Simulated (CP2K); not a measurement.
**GFN2-xTB run of CH5AsSi (SMILES C1[SiH2][AsH]1)**

Aim: the vertical ionisation energy of CH5AsSi at GFN2-xTB, from 2 runs. 

Program for the calculation: CP2K 2026.2.

**1. The molecule**

The species is CH5AsSi (8 atoms), meant as a singlet with charge 0. As SMILES, `C1[SiH2][AsH]1`. The coordinates come from a PBE0-D4/def2-TZVP relaxation.

Bond lengths: C1–Si2 1.843 Å, C1–As3 2.047 Å, Si2–As3 2.317 Å, C1–H4 1.084 Å, C1–H5 1.087 Å, Si2–H6 1.480 Å, Si2–H7 1.479 Å, As3–H8 1.525 Å. Some angles: C1–Si2–As3 57.6°, Si2–C1–As3 72.9°, C1–As3–Si2 49.5°, C1–Si2–H6 117.5°, C1–Si2–H7 118.2°, As3–Si2–H6 118.8°, As3–Si2–H7 119.7°, Si2–C1–H4 121.0°, Si2–C1–H5 118.1°, As3–C1–H4 114.7°.

**2. The energy at GFN2-xTB**

Input file molecule.pdb:

```
HETATM    1 C    MOL A   1      -0.770   0.018  -0.576  1.00  0.00           C
HETATM    2 Si   MOL A   1       0.708   0.663   0.316  1.00  0.00          SI
HETATM    3 As   MOL A   1      -0.538  -1.123   1.107  1.00  0.00          AS
HETATM    4 H    MOL A   1      -0.667  -0.524  -1.509  1.00  0.00           H
HETATM    5 H    MOL A   1      -1.691   0.592  -0.522  1.00  0.00           H
HETATM    6 H    MOL A   1       0.581   1.974   0.990  1.00  0.00           H
HETATM    7 H    MOL A   1       2.041   0.422  -0.277  1.00  0.00           H
HETATM    8 H    MOL A   1       0.428  -2.079   0.416  1.00  0.00           H
END
```

Input file qs.inp:

```
&global
    project_name qs
    run_type ENERGY
    print_level MEDIUM
&end global
&force_eval
    method QUICKSTEP
    &dft
        &qs
            method XTB
            eps_default 1.0E-10
            &xtb
                gfn_type TBLITE
                &tblite
                    method GFN2
                &end tblite
                check_atomic_charges F
            &end xtb
        &end qs
        &poisson
            periodic NONE
            poisson_solver ANALYTIC
        &end poisson
        &scf
            scf_guess ATOMIC
            eps_scf 1.0E-07
            max_scf 150
            added_mos 2
            &diagonalization
                algorithm STANDARD
            &end diagonalization
            &mixing
                method DIRECT_P_MIXING
                alpha 0.4
            &end mixing
            &smear ON
                method FERMI_DIRAC
                electronic_temperature [K] 300
            &end smear
        &end scf
        &print
            &moments
                periodic F
                reference COM
                max_moment 1
            &end moments
            &mo ON
                energies T
                occupation_numbers T
                ndigits 6
                &each
                    qs_scf 0
                &end each
                add_last NUMERIC
            &end mo
            &hirshfeld OFF
            &end hirshfeld
        &end print
    &end dft
    &subsys
        &cell
            abc 19.7 20.1 18.6
            periodic NONE
        &end cell
        &topology
            coord_file_name molecule.pdb
            coord_file_format PDB
            conn_file_format OFF
            &center_coordinates
            &end center_coordinates
        &end topology
    &end subsys
&end force_eval
```

Command:

```bash
$ OMP_NUM_THREADS=1 cp2k.psmp qs.inp > qs.out
```

Output:

```text
CP2K| version string:                                       CP2K version 2026.2
[...]
 GLOBAL| Method name                                                        CP2K
[...]
 GLOBAL| Run type                                                         ENERGY
[...]
                             - Atoms:                                          8
[...]
                             - Spherical basis functions:                     27
[...]
 Number of electrons:                                                         18
[...]
  *** SCF run converged in    24 steps ***
[...]
  Fermi energy:                                                -0.23925930151820
[...]
 TB_DIPOLE| Moment [Debye]          0.49193967       0.64732821       0.45794152
 TB_DIPOLE| Derivative [a.u.]       0.00000000       0.00000000       0.00000000
[...]
 ENERGY| Total FORCE_EVAL ( QS ) energy [hartree]             -8.733831872848535
[...]
```

It took 0.24 s on 1 thread of Arm Neoverse V2, shared host.

**3. The doublet cation at the same level**

molecule.pdb is that of step 2.

Input file qs.inp:

```
&FORCE_EVAL
   METHOD Quickstep
   &DFT
      CHARGE 1
      MULTIPLICITY 2
      UNRESTRICTED_KOHN_SHAM T
      ! Quickstep
      &QS
         METHOD XTB
         EPS_DEFAULT 1.0E-10
         &XTB
            GFN_TYPE TBLITE
            &TBLITE
               METHOD GFN2
            &END TBLITE
            CHECK_ATOMIC_CHARGES F
         &END XTB
      &END QS
      ! isolated system
      &POISSON
         PERIODIC NONE
         POISSON_SOLVER ANALYTIC
      &END POISSON
      ! SCF settings
      &SCF
         SCF_GUESS ATOMIC
         EPS_SCF 1.0E-07
         MAX_SCF 150
         ADDED_MOS 2
         &DIAGONALIZATION
            ALGORITHM STANDARD
         &END DIAGONALIZATION
         &MIXING
            METHOD DIRECT_P_MIXING
            ALPHA 0.4
         &END MIXING
         &SMEAR ON
            METHOD FERMI_DIRAC
            ELECTRONIC_TEMPERATURE [K] 300
            FIXED_MAGNETIC_MOMENT 1.0
         &END SMEAR
      &END SCF
      ! extra output
      &PRINT
         &MOMENTS
            PERIODIC F
            REFERENCE COM
            MAX_MOMENT 1
         &END MOMENTS
         &MO ON
            ENERGIES T
            OCCUPATION_NUMBERS T
            NDIGITS 6
            &EACH
               QS_SCF 0
            &END EACH
            ADD_LAST NUMERIC
         &END MO
         &HIRSHFELD OFF
         &END HIRSHFELD
      &END PRINT
   &END DFT
   &SUBSYS
      &CELL
         ABC [angstrom] 19.7 20.1 18.6
         PERIODIC NONE
      &END CELL
      &TOPOLOGY
         COORD_FILE_NAME molecule.pdb
         COORD_FILE_FORMAT PDB
         CONN_FILE_FORMAT OFF
         &CENTER_COORDINATES
         &END CENTER_COORDINATES
      &END TOPOLOGY
   &END SUBSYS
&END FORCE_EVAL

&GLOBAL
   PROJECT_NAME qs
   RUN_TYPE ENERGY
   PRINT_LEVEL MEDIUM
&END GLOBAL
```

Command:

```bash
$ OMP_NUM_THREADS=1 cp2k.psmp -i qs.inp -o qs.out
```

Output:

```text
CP2K| version string:                                       CP2K version 2026.2
[...]
 GLOBAL| Method name                                                        CP2K
[...]
 GLOBAL| Run type                                                         ENERGY
[...]
                             - Atoms:                                          8
[...]
                             - Spherical basis functions:                     27
[...]
 Number of electrons:                                                          9
[...]
  *** SCF run converged in    25 steps ***
[...]
  Fermi energy:                                                -0.52478083398518
[...]
 TB_DIPOLE| Moment [Debye]          2.15181686       2.87683324      -1.64917638
 TB_DIPOLE| Derivative [a.u.]       0.00000000       0.00000000       0.00000000
[...]
 ENERGY| Total FORCE_EVAL ( QS ) energy [hartree]             -8.283195838713796
[...]
```

Wall time 0.26 s (1 thread of Arm Neoverse V2, shared host).

**4. Results**

Level: GFN2-xTB.

| quantity | value |
| --- | --- |
| singlet CH5AsSi: total energy | -8.73383 Eh |
| singlet CH5AsSi: dipole moment (from atomic charges alone) | 0.93 D |
| singlet CH5AsSi: HOMO energy | -9.28 eV |
| singlet CH5AsSi: LUMO energy | -5.61 eV |
| singlet CH5AsSi: HOMO–LUMO gap | 3.66 eV |
| singlet CH5AsSi: dispersion energy | -12.71 kJ/mol |
| doublet cation: total energy | -8.28320 Eh |
| doublet cation: HOMO energy (highest over α and β) | -15.64 eV |
| doublet cation: LUMO energy (lowest over α and β) | -15.29 eV |
| doublet cation: dispersion energy | -9.73 kJ/mol |
| vertical ionisation energy (to the doublet cation) | 12.262 eV |

In words: Removing an electron at fixed nuclei costs 12.26 eV (283 kcal/mol). No empirical shift is applied, and without it xTB methods put this difference several eV too high. The dipole (singlet CH5AsSi) comes from point charges on the atoms alone, without atomic dipoles, so it is partial.
